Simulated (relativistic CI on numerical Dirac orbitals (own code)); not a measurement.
# Md⁴²⁺: one ion under different settings

How much do the settings matter for Md⁴²⁺? One ion, several inputs.

Program: relativistic CI on numerical Dirac orbitals (own code) version 3. Level of theory: Dirac-Coulomb-Breit CI, KLI orbitals optimised for each configuration, model QED (radiative potential, 1s self-energy scaled to tabulated hydrogen-like ionisation energies), numerical settings as typed. These are calculated values, not measurements, unless marked.

## 1. Starting point

- ion: Md⁴²⁺ (Md XLIII)
- nuclear charge: 101
- electrons: 59
- isotope: A = 258

## 2. The usual input

Settings of the run:

```ini
atom Md  Z=101  charge=42  electrons=59
nucleus A=258  rms_radius_fm=5.8921
hamiltonian dirac-coulomb  breit=on  qed=on  c_scale=1
orbitals kli  potential=per-configuration
slater_scale 1
correlation none
mixing on
grid step=0.0125 r_max=3.5
scf mixing=0.4 start=green max_iterations=150 tolerance=2e-08 node_fill=0.05
configurations
  [Kr] 4d10 4f13
end
```

Started as:

```sh
python run_levels.py task.json out
```

One command runs all members of the session, one after another, from task.json.

Results of the run (chosen fields of its result record, rounded):

```text
{
  "status": "converged",
  "levels [i, E_cm, J2, conf, term, w_term, w_jj]": [
    [0, 0, 7, "4f13", "2F*", 1, 1],
    [1, 166843.42, 5, "4f13", "2F*", 1, 1]
  ],
  "total_energy [Ha]": -34738.975074,
  "n_levels_all": 2,
  "overlap": 1.21037e-11,
  "scf_iterations": [11],
  "orbital_energies [Ha]": {"1s": -5411.34, "2s": -1095.62, "2p1/2": -1063.48, "2p3/2": -837.498, "3s": -326.865, "3p1/2": -311.861, "3p3/2": -258.266, "3d3/2": -234.849, "3d5/2": -224.6, "4s": -127.394, "4p1/2": -120.355, "4p3/2": -105.135, "4d3/2": -94.0971, "4d5/2": -91.3287, "4f5/2": -76.9955, "4f7/2": -76.1868},
  "configurations [conf, odd, states, E_av_Ha, breit_Ha, qed_Ha]": [
    ["4f13", 1, 14, -34829.0826, 52.42, 38.01]
  ],
  "scf_steps of the first configuration [iteration, E_Ha, residual, outer_eigenvalue_Ha]": [
    [1, -34233.28214, 9.72, -153.8],
    [2, -34674.13323, 5.13, -112.5],
    [3, -34825.8317, 0.521, -76],
    [4, -34828.4909, 0.35, -78.58],
    [5, -34829.08152, 0.025, -76.34],
    [6, -34829.08225, 0.00105, -76.2],
    [7, -34829.08257, 0.000192, -76.19],
    [8, -34829.0826, 1.53e-05, -76.19],
    [9, -34829.0826, 8.49e-06, -76.19],
    [10, -34829.0826, 6.55e-08, -76.19],
    [11, -34829.0826, 4.8e-09, -76.19]
  ]
}
```

Wall time 0.12 s (1 thread of Neoverse-N1, shared host).

## 3. Slater scale 0.5

Settings: those of step 2 with these lines changed.

```diff
@@ -4,3 +4,3 @@
 orbitals kli  potential=per-configuration
-slater_scale 1
+slater_scale 0.5
 correlation none
```

From the record:

```text
{
  "status": "converged",
  "levels [i, E_cm, J2, conf, term, w_term]": [
    [0, 0, 7, "4f13", "2F*", 1],
    [1, 166327.38, 5, "4f13", "2F*", 1]
  ],
  "total_energy [Ha]": -34738.974066,
  "n_levels_all": 2,
  "overlap": 1.21037e-11,
  "scf_iterations": [11],
  "orbital_energies [Ha]": {"1s": -5411.34, "2s": -1095.62, "2p1/2": -1063.48, "2p3/2": -837.498, "3s": -326.865, "3p1/2": -311.861, "3p3/2": -258.266, "3d3/2": -234.849, "3d5/2": -224.6, "4s": -127.394, "4p1/2": -120.355, "4p3/2": -105.135, "4d3/2": -94.0971, "4d5/2": -91.3287, "4f5/2": -76.9955, "4f7/2": -76.1868},
  "configurations [conf, odd, states, E_av_Ha, breit_Ha, qed_Ha]": [
    ["4f13", 1, 14, -34829.0826, 52.42, 38.01]
  ],
  "scf_steps of the first configuration [iteration, E_Ha, residual, outer_eigenvalue_Ha]": [
    [1, -34233.28214, 9.72, -153.8],
    [2, -34674.13323, 5.13, -112.5],
    [3, -34825.8317, 0.521, -76],
    [4, -34828.4909, 0.35, -78.58],
    [5, -34829.08152, 0.025, -76.34],
    [6, -34829.08225, 0.00105, -76.2],
    [7, -34829.08257, 0.000192, -76.19],
    [8, -34829.0826, 1.53e-05, -76.19],
    [9, -34829.0826, 8.49e-06, -76.19],
    [10, -34829.0826, 6.55e-08, -76.19],
    [11, -34829.0826, 4.8e-09, -76.19]
  ]
}
```

Wall time 0.12 s (1 thread of Neoverse-N1, shared host).

## 4. Start potential thomas-fermi, node fill 0.5, iteration limit 20

Settings of the run:

```ini
atom Md  Z=101  charge=42  electrons=59
nucleus A=258  rms_radius_fm=5.8921
hamiltonian dirac-coulomb  breit=on  qed=on  c_scale=1
orbitals kli  potential=per-configuration
slater_scale 1
correlation none
mixing on
grid step=0.0125 r_max=3.5
scf mixing=0.4 start=thomas-fermi max_iterations=20 tolerance=2e-08 node_fill=0.5
configurations
  [Kr] 4d10 4f13
end
```

From the record:

```text
{
  "status": "converged",
  "levels [i, E_cm, J2, conf, term, w_term]": [
    [0, 0, 7, "4f13", "2F*", 1],
    [1, 168033.02, 5, "4f13", "2F*", 1]
  ],
  "total_energy [Ha]": -34739.02743,
  "n_levels_all": 2,
  "overlap": 1.12053e-11,
  "scf_iterations": [11],
  "orbital_energies [Ha]": {"1s": -5406.11, "2s": -1092.86, "2p1/2": -1060.36, "2p3/2": -834.873, "3s": -325.68, "3p1/2": -310.56, "3p3/2": -257.168, "3d3/2": -233.616, "3d5/2": -223.438, "4s": -126.961, "4p1/2": -119.885, "4p3/2": -104.756, "4d3/2": -93.6863, "4d5/2": -90.9433, "4f5/2": -76.6126, "4f7/2": -75.8155},
  "configurations [conf, odd, states, E_av_Ha, breit_Ha, qed_Ha]": [
    ["4f13", 1, 14, -34828.98479, 52.3, 37.98]
  ],
  "scf_steps of the first configuration [iteration, E_Ha, residual, outer_eigenvalue_Ha]": [
    [1, -34625.5221, 5.14, -59.16],
    [2, -34785.53723, 2.01, -67.68],
    [3, -34828.63504, 0.197, -75.94],
    [4, -34828.99438, 0.0482, -75.95],
    [5, -34828.98189, 0.00355, -75.84],
    [6, -34828.98464, 0.000375, -75.81],
    [7, -34828.98485, 0.000145, -75.81],
    [8, -34828.98479, 7.31e-07, -75.82],
    [9, -34828.98479, 1.13e-06, -75.82],
    [10, -34828.98479, 2.19e-08, -75.82],
    [11, -34828.98479, 6.7e-10, -75.82]
  ]
}
```

Wall time 0.11 s (1 thread of Neoverse-N1, shared host).

## 5. Speed-of-light factor 1.25, node fill 0.2

Settings of the run:

```ini
atom Md  Z=101  charge=42  electrons=59
nucleus A=258  rms_radius_fm=5.8921
hamiltonian dirac-coulomb  breit=on  qed=on  c_scale=1.25
orbitals kli  potential=per-configuration
slater_scale 1
correlation none
mixing on
grid step=0.0125 r_max=3.5
scf mixing=0.4 start=green max_iterations=150 tolerance=2e-08 node_fill=0.2
configurations
  [Kr] 4d10 4f13
end
```

From the record:

```text
{
  "status": "converged",
  "levels [i, E_cm, J2, conf, term, w_term]": [
    [0, 0, 7, "4f13", "2F*", 1],
    [1, 109869.39, 5, "4f13", "2F*", 1]
  ],
  "total_energy [Ha]": -33130.476995,
  "n_levels_all": 2,
  "overlap": 1.42462e-11,
  "scf_iterations": [11],
  "orbital_energies [Ha]": {"1s": -5020.92, "2s": -982.774, "2p1/2": -954.104, "2p3/2": -832.853, "3s": -297.147, "3p1/2": -283.536, "3p3/2": -255.009, "3d3/2": -232.267, "3d5/2": -225.817, "4s": -118.438, "4p1/2": -112.022, "4p3/2": -103.919, "4d3/2": -93.1475, "4d5/2": -91.4152, "4f5/2": -77.1225, "4f7/2": -76.5978},
  "configurations [conf, odd, states, E_av_Ha, breit_Ha, qed_Ha]": [
    ["4f13", 1, 14, -33187.01789, 30.99, 25.77]
  ],
  "scf_steps of the first configuration [iteration, E_Ha, residual, outer_eigenvalue_Ha]": [
    [1, -32644.05576, 9.36, -153.2],
    [2, -33046.18267, 4.96, -112.6],
    [3, -33183.61217, 0.503, -76.36],
    [4, -33186.58863, 0.353, -79.01],
    [5, -33187.02814, 0.0226, -76.74],
    [6, -33187.01688, 0.000929, -76.61],
    [7, -33187.01775, 0.000176, -76.6],
    [8, -33187.01788, 1.36e-05, -76.6],
    [9, -33187.0179, 7.56e-06, -76.6],
    [10, -33187.01789, 1.01e-07, -76.6],
    [11, -33187.01789, 4.5e-09, -76.6]
  ]
}
```

It took 0.12 s on 1 thread of Neoverse-N1, shared host.

With a scaled speed of light this is not the real ion; the QED potentials keep the true α and change only through the orbitals.

## 6. The runs side by side

| setting | total energy less usual (Ha) | largest shift of a level among the lowest eight of both runs, same label and place (cm⁻¹) | SCF iterations | time | lowest level | kind of change |
| --- | --- | --- | --- | --- | --- | --- |
| usual | 0 | 0 | 11 | 0.12 s | 4f13 2F°7/2 | - |
| Slater scale 0.5 | 0.00101 | 516 | 11 | 0.12 s | 4f13 2F°7/2 | model term |
| start potential thomas-fermi, node fill 0.5, iteration limit 20 | -0.0524 | 1190 | 11 | 0.11 s | 4f13 2F°7/2 | numerical |
| speed-of-light factor 1.25, node fill 0.2 | 1.61e+03 | 57000 | 11 | 0.12 s | 4f13 2F°7/2 | unphysical constant |

## 7. Outcome

| quantity | value |
| --- | --- |
| lowest level, usual settings | 4f13 2F°7/2 |
| total energy | -34738.9751 Ha |
| first excitation | 166843 cm⁻¹ |

**Reading.** Among the runs whose levels can be followed, they move most under «speed-of-light factor 1.25, node fill 0.2» (unphysical constant), by up to 57000 cm⁻¹. Only the listed configurations are in the model.
